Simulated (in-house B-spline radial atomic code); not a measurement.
# Nd: excited configurations

Aim: the energies of several excited configurations of Nd above a reference configuration, each from its own self-consistent run.

Program: in-house B-spline radial atomic code version 1. Level of theory: non-relativistic TPSS, spin-polarised, spherical fractional occupations, point nucleus, basis-set limit. These are calculated values, not measurements, unless marked.

## (1) The system

```
element       : neodymium (Z = 60)
charge        : 0
electrons     : 60
configuration : [Xe] 4f4 6s2
Hamiltonian   : non-relativistic
nucleus       : point
```

Outer shells as boxes (Hund's rule):

[Xe] 4f4 6s2
```
[Xe] core
4f [↑ ][↑ ][↑ ][↑ ][  ][  ][  ]
6s [↑↓]
```

Where spins are not typed, each open shell is filled with up spins first.

Settings, as recorded:

```ini
Z = 60
electrons = 60.0
configuration = [Xe] 4f4 6s2
hamiltonian = nr
method = tpss,tpss
spin_polarised = True
```

From the earlier run of the reference: total energy -9286.581395 hartree. Levels, eight at most:

```
orbital  occupation  energy (eV)  <r> (bohr)
4d down           5      -117.52      0.7067
  5s up           1      -37.352       1.553
5s down           1      -35.726       1.574
  5p up           3      -22.493       1.751
5p down           3      -21.185       1.782
  4f up           4       -5.590       1.016
  6s up           1       -3.355       4.700
6s down           1       -3.230       4.789
```

## (2) [Kr] 4d9 4f4 5s2 5p6 6s2 7f1

Settings, as recorded:

```ini
Z = 60
electrons = 60.0
configuration = [Kr] 4d9 4f4 5s2 5p6 6s2 7f1
hamiltonian = nr
method = tpss,tpss
spin_polarised = True
```

From the run's result record (rounded, not every field):

```text
{
  "status": "converged",
  "iterations": 26,
  "energy [hartree]": {"total": -9281.98133083, "kinetic": 9279.06910588, "nuclear": -21964.3671355, "coulomb": 3617.07541695, "xc": -213.758718145},
  "orbitals [hartree, bohr; first row names the columns]": [
    ["name", "occ", "eps", "<r>"],
    ["1s up", 1.0, -1513.1446, 0.025292],
    ["1s down", 1.0, -1513.1445, 0.025292],
    ["2s up", 1.0, -237.76142, 0.10806],
    ["2s down", 1.0, -237.74285, 0.10806],
    ["2p up", 3.0, -225.28376, 0.091806],
    ["2p down", 3.0, -225.26991, 0.091802],
    ["3s up", 1.0, -52.052981, 0.28129],
    ["3s down", 1.0, -51.998891, 0.28108],
    ["3p up", 3.0, -46.606183, 0.27124],
    ["3p down", 3.0, -46.551698, 0.27102],
    ["3d up", 5.0, -36.508488, 0.24247],
    ["3d down", 5.0, -36.455258, 0.24225],
    ["4s up", 1.0, -10.798618, 0.63716],
    ["4s down", 1.0, -10.623534, 0.63732],
    ["4p up", 3.0, -8.7266733, 0.65465],
    ["4p down", 3.0, -8.549242, 0.65505],
    ["4d up", 5.0, -5.0815265, 0.69902],
    ["4d down", 4.0, -4.9021165, 0.70075],
    ["4f up", 4.0, -0.77489827, 0.90659],
    ["5s up", 1.0, -1.77992, 1.5036],
    ["5s down", 1.0, -1.7152423, 1.5263],
    ["5p up", 3.0, -1.2018891, 1.6709],
    ["5p down", 3.0, -1.1511698, 1.7007],
    ["6s up", 1.0, -0.30790389, 3.905],
    ["6s down", 1.0, -0.29952923, 3.9645],
    ["7f up", 1.0, -0.011337093, 38.3]
  ],
  "sum_r [bohr^k]": {"-1": 366.0728, "1": 79.87269, "2": 1775.628},
  "energy_minus_base [hartree]": 4.60006401
}
```

It took 1.4 s on 1 thread, shared host.

energy_minus_base is the energy less that of the reference run. Meta-GGA runs start from a PBE run whose iterations are not counted.

## (3) Configuration [Kr] 4d9 4f4 5s2 5p6 6s2 6p1

Settings, as recorded:

```ini
Z = 60
electrons = 60.0
configuration = [Kr] 4d9 4f4 5s2 5p6 6s2 6p1
hamiltonian = nr
method = tpss,tpss
spin_polarised = True
```

Results of the run:

```text
{
  "status": "converged",
  "iterations": 9,
  "energy [hartree]": {"total": -9282.12574759, "kinetic": 9279.20089472, "nuclear": -21973.8172954, "coulomb": 3626.37317956, "xc": -213.882526488},
  "orbitals [hartree, bohr; first row names the columns]": [
    ["name", "occ", "eps", "<r>"],
    ["1s up", 1.0, -1512.9866, 0.025292],
    ["1s down", 1.0, -1512.9864, 0.025292],
    ["2s up", 1.0, -237.6039, 0.10806],
    ["2s down", 1.0, -237.58527, 0.10806],
    ["2p up", 3.0, -225.12619, 0.091807],
    ["2p down", 3.0, -225.11219, 0.091802],
    ["3s up", 1.0, -51.895972, 0.28129],
    ["3s down", 1.0, -51.841806, 0.28108],
    ["3p up", 3.0, -46.449178, 0.27124],
    ["3p down", 3.0, -46.394568, 0.27102],
    ["3d up", 5.0, -36.351452, 0.24248],
    ["3d down", 5.0, -36.298077, 0.24225],
    ["4s up", 1.0, -10.641883, 0.63716],
    ["4s down", 1.0, -10.466592, 0.63732],
    ["4p up", 3.0, -8.5699502, 0.65466],
    ["4p down", 3.0, -8.3922824, 0.65505],
    ["4d up", 5.0, -4.9248729, 0.69905],
    ["4d down", 4.0, -4.7451243, 0.70075],
    ["4f up", 4.0, -0.6187323, 0.90729],
    ["5s up", 1.0, -1.6250267, 1.5036],
    ["5s down", 1.0, -1.5590419, 1.5266],
    ["5p up", 3.0, -1.0470801, 1.6717],
    ["5p down", 3.0, -0.99521232, 1.701],
    ["6s up", 1.0, -0.18888708, 4.1583],
    ["6s down", 1.0, -0.16186571, 4.2375],
    ["6p up", 1.0, -0.094004745, 5.0473]
  ],
  "sum_r [bohr^k]": {"-1": 366.2303, "1": 47.15252, "2": 107.2759},
  "energy_minus_base [hartree]": 4.45564726
}
```

Run time: 0.21 s. Hardware: 1 thread, shared host.

## (4) Run with [Kr] 4d10 4f4 5s2 5p5 6s2 6p1

Settings, as recorded:

```ini
Z = 60
electrons = 60.0
configuration = [Kr] 4d10 4f4 5s2 5p5 6s2 6p1
hamiltonian = nr
method = tpss,tpss
spin_polarised = True
```

Results of the run:

```text
{
  "status": "converged",
  "iterations": 9,
  "energy [hartree]": {"total": -9285.80037338, "kinetic": 9282.86764425, "nuclear": -21996.9641002, "coulomb": 3642.66653824, "xc": -214.370455698},
  "orbitals [hartree, bohr; first row names the columns]": [
    ["name", "occ", "eps", "<r>"],
    ["1s up", 1.0, -1512.5909, 0.025292],
    ["1s down", 1.0, -1512.5884, 0.025292],
    ["2s up", 1.0, -237.18688, 0.10807],
    ["2s down", 1.0, -237.18594, 0.10807],
    ["2p up", 3.0, -224.70869, 0.091809],
    ["2p down", 3.0, -224.70672, 0.091809],
    ["3s up", 1.0, -51.543835, 0.28134],
    ["3s down", 1.0, -51.499582, 0.28118],
    ["3p up", 3.0, -46.093916, 0.27131],
    ["3p down", 3.0, -46.050865, 0.27113],
    ["3d up", 5.0, -35.982503, 0.24259],
    ["3d down", 5.0, -35.947389, 0.2424],
    ["4s up", 1.0, -10.347039, 0.63979],
    ["4s down", 1.0, -10.231193, 0.63966],
    ["4p up", 3.0, -8.2816874, 0.65824],
    ["4p down", 3.0, -8.1623419, 0.65806],
    ["4d up", 5.0, -4.652771, 0.70658],
    ["4d down", 5.0, -4.5269673, 0.70643],
    ["4f up", 4.0, -0.41594773, 0.98495],
    ["5s up", 1.0, -1.5720359, 1.5308],
    ["5s down", 1.0, -1.4733386, 1.5503],
    ["5p up", 3.0, -1.0111969, 1.7068],
    ["5p down", 2.0, -0.92474418, 1.7393],
    ["6s up", 1.0, -0.18796596, 4.1894],
    ["6s down", 1.0, -0.15864977, 4.3085],
    ["6p up", 1.0, -0.093635969, 5.089]
  ],
  "sum_r [bohr^k]": {"-1": 366.6161, "1": 46.93237, "2": 107.928},
  "energy_minus_base [hartree]": 0.781021466
}
```

Run time: 0.21 s. Hardware: 1 thread, shared host.

## (5) Configuration [Kr] 4d10 4f4 5s2 5p5 6s2 7d1

Settings, as recorded:

```ini
Z = 60
electrons = 60.0
configuration = [Kr] 4d10 4f4 5s2 5p5 6s2 7d1
hamiltonian = nr
method = tpss,tpss
spin_polarised = True
```

Results of the run:

```text
{
  "status": "converged",
  "iterations": 13,
  "energy [hartree]": {"total": -9285.67611141, "kinetic": 9282.75345523, "nuclear": -21989.2264116, "coulomb": 3635.06145577, "xc": -214.264610789},
  "orbitals [hartree, bohr; first row names the columns]": [
    ["name", "occ", "eps", "<r>"],
    ["1s up", 1.0, -1512.7202, 0.025292],
    ["1s down", 1.0, -1512.718, 0.025292],
    ["2s up", 1.0, -237.31568, 0.10807],
    ["2s down", 1.0, -237.31477, 0.10807],
    ["2p up", 3.0, -224.83754, 0.091809],
    ["2p down", 3.0, -224.8357, 0.091809],
    ["3s up", 1.0, -51.672171, 0.28134],
    ["3s down", 1.0, -51.627981, 0.28118],
    ["3p up", 3.0, -46.22225, 0.27131],
    ["3p down", 3.0, -46.179305, 0.27113],
    ["3d up", 5.0, -36.110862, 0.24259],
    ["3d down", 5.0, -36.075861, 0.24239],
    ["4s up", 1.0, -10.475229, 0.63979],
    ["4s down", 1.0, -10.359539, 0.63967],
    ["4p up", 3.0, -8.4098729, 0.65824],
    ["4p down", 3.0, -8.2907101, 0.65807],
    ["4d up", 5.0, -4.7809034, 0.70655],
    ["4d down", 5.0, -4.6553761, 0.70644],
    ["4f up", 4.0, -0.54362281, 0.98352],
    ["5s up", 1.0, -1.6989598, 1.5309],
    ["5s down", 1.0, -1.6013746, 1.5502],
    ["5p up", 3.0, -1.1381293, 1.7059],
    ["5p down", 2.0, -1.0526748, 1.7392],
    ["6s up", 1.0, -0.28158502, 3.9479],
    ["6s down", 1.0, -0.26949995, 4.0454],
    ["7d up", 1.0, -0.022112333, 19.057]
  ],
  "sum_r [bohr^k]": {"-1": 366.4871, "1": 60.38754, "2": 477.4103},
  "energy_minus_base [hartree]": 0.905283434
}
```

Run time: 0.6 s. Hardware: 1 thread, shared host.

## (6) 1s2 2s2 2p6 3s2 3p6 3d10 4s2 4p6 4d10 4f1,3 5s2 5p3,2 6s2 7d1,0

In configurations, two counts after a shell (as in p1,2) give the electrons with spin up and with spin down.

Settings, as recorded:

```ini
Z = 60
electrons = 60.0
configuration = 1s2 2s2 2p6 3s2 3p6 3d10 4s2 4p6 4d10 4f1,3 5s2 5p3,2 6s2 7d1,0
hamiltonian = nr
method = tpss,tpss
spin_polarised = True
```

Results of the run:

```text
{
  "status": "converged",
  "iterations": 20,
  "energy [hartree]": {"total": -9285.55338437, "kinetic": 9282.62107305, "nuclear": -21988.6763372, "coulomb": 3634.62998477, "xc": -214.128105015},
  "orbitals [hartree, bohr; first row names the columns]": [
    ["name", "occ", "eps", "<r>"],
    ["1s up", 1.0, -1512.7295, 0.025292],
    ["1s down", 1.0, -1512.7272, 0.025292],
    ["2s up", 1.0, -237.3247, 0.10807],
    ["2s down", 1.0, -237.32388, 0.10807],
    ["2p up", 3.0, -224.84661, 0.091809],
    ["2p down", 3.0, -224.8448, 0.091809],
    ["3s up", 1.0, -51.649107, 0.28122],
    ["3s down", 1.0, -51.669502, 0.2813],
    ["3p up", 3.0, -46.200528, 0.27118],
    ["3p down", 3.0, -46.219498, 0.27126],
    ["3d up", 5.0, -36.095224, 0.24245],
    ["3d down", 5.0, -36.109912, 0.24254],
    ["4s up", 1.0, -10.400266, 0.63965],
    ["4s down", 1.0, -10.453511, 0.63976],
    ["4p up", 3.0, -8.3326118, 0.65811],
    ["4p down", 3.0, -8.387229, 0.65812],
    ["4d up", 5.0, -4.6999405, 0.70678],
    ["4d down", 5.0, -4.755912, 0.70607],
    ["4f up", 1.0, -0.46845594, 1.0091],
    ["4f down", 3.0, -0.51164897, 0.98214],
    ["5s up", 1.0, -1.6581459, 1.5438],
    ["5s down", 1.0, -1.6545816, 1.534],
    ["5p up", 3.0, -1.1051224, 1.7239],
    ["5p down", 2.0, -1.0963863, 1.7153],
    ["6s up", 1.0, -0.27673057, 3.9869],
    ["6s down", 1.0, -0.27501115, 3.9932],
    ["7d up", 1.0, -0.021763892, 19.194]
  ],
  "sum_r [bohr^k]": {"-1": 366.4779, "1": 60.53465, "2": 484.7882},
  "energy_minus_base [hartree]": 1.02801047
}
```

It took 0.81 s on 1 thread, shared host.

## (7) Configuration 1s2 2s2 2p6 3s2 3p6 3d10 4s2 4p6 4d4,5 4f0,4 5s2 5p6 6s2 7d0,1

Settings, as recorded:

```ini
Z = 60
electrons = 60.0
configuration = 1s2 2s2 2p6 3s2 3p6 3d10 4s2 4p6 4d4,5 4f0,4 5s2 5p6 6s2 7d0,1
hamiltonian = nr
method = tpss,tpss
spin_polarised = True
```

Results of the run:

```text
{
  "status": "converged",
  "iterations": 12,
  "energy [hartree]": {"total": -9282.00081829, "kinetic": 9279.08585034, "nuclear": -21965.9583557, "coulomb": 3618.64742502, "xc": -213.77573797},
  "orbitals [hartree, bohr; first row names the columns]": [
    ["name", "occ", "eps", "<r>"],
    ["1s up", 1.0, -1513.118, 0.025292],
    ["1s down", 1.0, -1513.118, 0.025292],
    ["2s up", 1.0, -237.7162, 0.10806],
    ["2s down", 1.0, -237.7348, 0.10806],
    ["2p up", 3.0, -225.24326, 0.091802],
    ["2p down", 3.0, -225.25713, 0.091806],
    ["3s up", 1.0, -51.972373, 0.28108],
    ["3s down", 1.0, -52.026461, 0.28129],
    ["3p up", 3.0, -46.525174, 0.27102],
    ["3p down", 3.0, -46.579662, 0.27124],
    ["3d up", 5.0, -36.428706, 0.24225],
    ["3d down", 5.0, -36.481955, 0.24247],
    ["4s up", 1.0, -10.597042, 0.63732],
    ["4s down", 1.0, -10.772143, 0.63716],
    ["4p up", 3.0, -8.5227471, 0.65505],
    ["4p down", 3.0, -8.700195, 0.65465],
    ["4d up", 4.0, -4.8756117, 0.70075],
    ["4d down", 5.0, -5.055047, 0.69902],
    ["4f down", 4.0, -0.74850339, 0.90673],
    ["5s up", 1.0, -1.6888688, 1.5265],
    ["5s down", 1.0, -1.7538323, 1.5038],
    ["5p up", 3.0, -1.1248988, 1.7009],
    ["5p down", 3.0, -1.1759166, 1.6711],
    ["6s up", 1.0, -0.27456404, 3.9809],
    ["6s down", 1.0, -0.28340779, 3.9156],
    ["7d down", 1.0, -0.022206316, 19.002]
  ],
  "sum_r [bohr^k]": {"-1": 366.0993, "1": 60.60392, "2": 474.8224},
  "energy_minus_base [hartree]": 4.58057655
}
```

Wall time 0.66 s (1 thread, shared host).

## (8) All configurations in order

| net move | configuration | 2|M_S|+1 | energy above the reference (eV) | largest <r> (bohr) |
| --- | --- | --- | --- | --- |
| 5p → 6p | [Kr] 4d10 4f4 5s2 5p5 6s2 6p1 | 7 | 21.253 | 5.09 |
| 5p → 7d | [Kr] 4d10 4f4 5s2 5p5 6s2 7d1 | 7 | 24.634 | 19.1 |
| 5p → 7d, spins typed | 1s2 2s2 2p6 3s2 3p6 3d10 4s2 4p6 4d10 4f1,3 5s2 5p3,2 6s2 7d1,0 | 1 | 27.974 | 19.2 |
| 4d → 6p | [Kr] 4d9 4f4 5s2 5p6 6s2 6p1 | 7 | 121.24 | 5.05 |
| 4d → 7d, spins typed | 1s2 2s2 2p6 3s2 3p6 3d10 4s2 4p6 4d4,5 4f0,4 5s2 5p6 6s2 7d0,1 | 7 | 124.64 | 19.0 |
| 4d → 7f | [Kr] 4d9 4f4 5s2 5p6 6s2 7f1 | 7 | 125.17 | 38.3 |

What this shows: The energies run from 21.253 eV (5p → 6p) to 125.17 eV (4d → 7f). 6 of them lie more than 60 % above minus the reference's highest level (3.230 eV), in the range where a state can decay by emitting an electron. The reference has 2|M_S|+1 = 5; 6 of the configurations differ from it in spin. These are spherical averages at the typed spins, not spectroscopic levels.
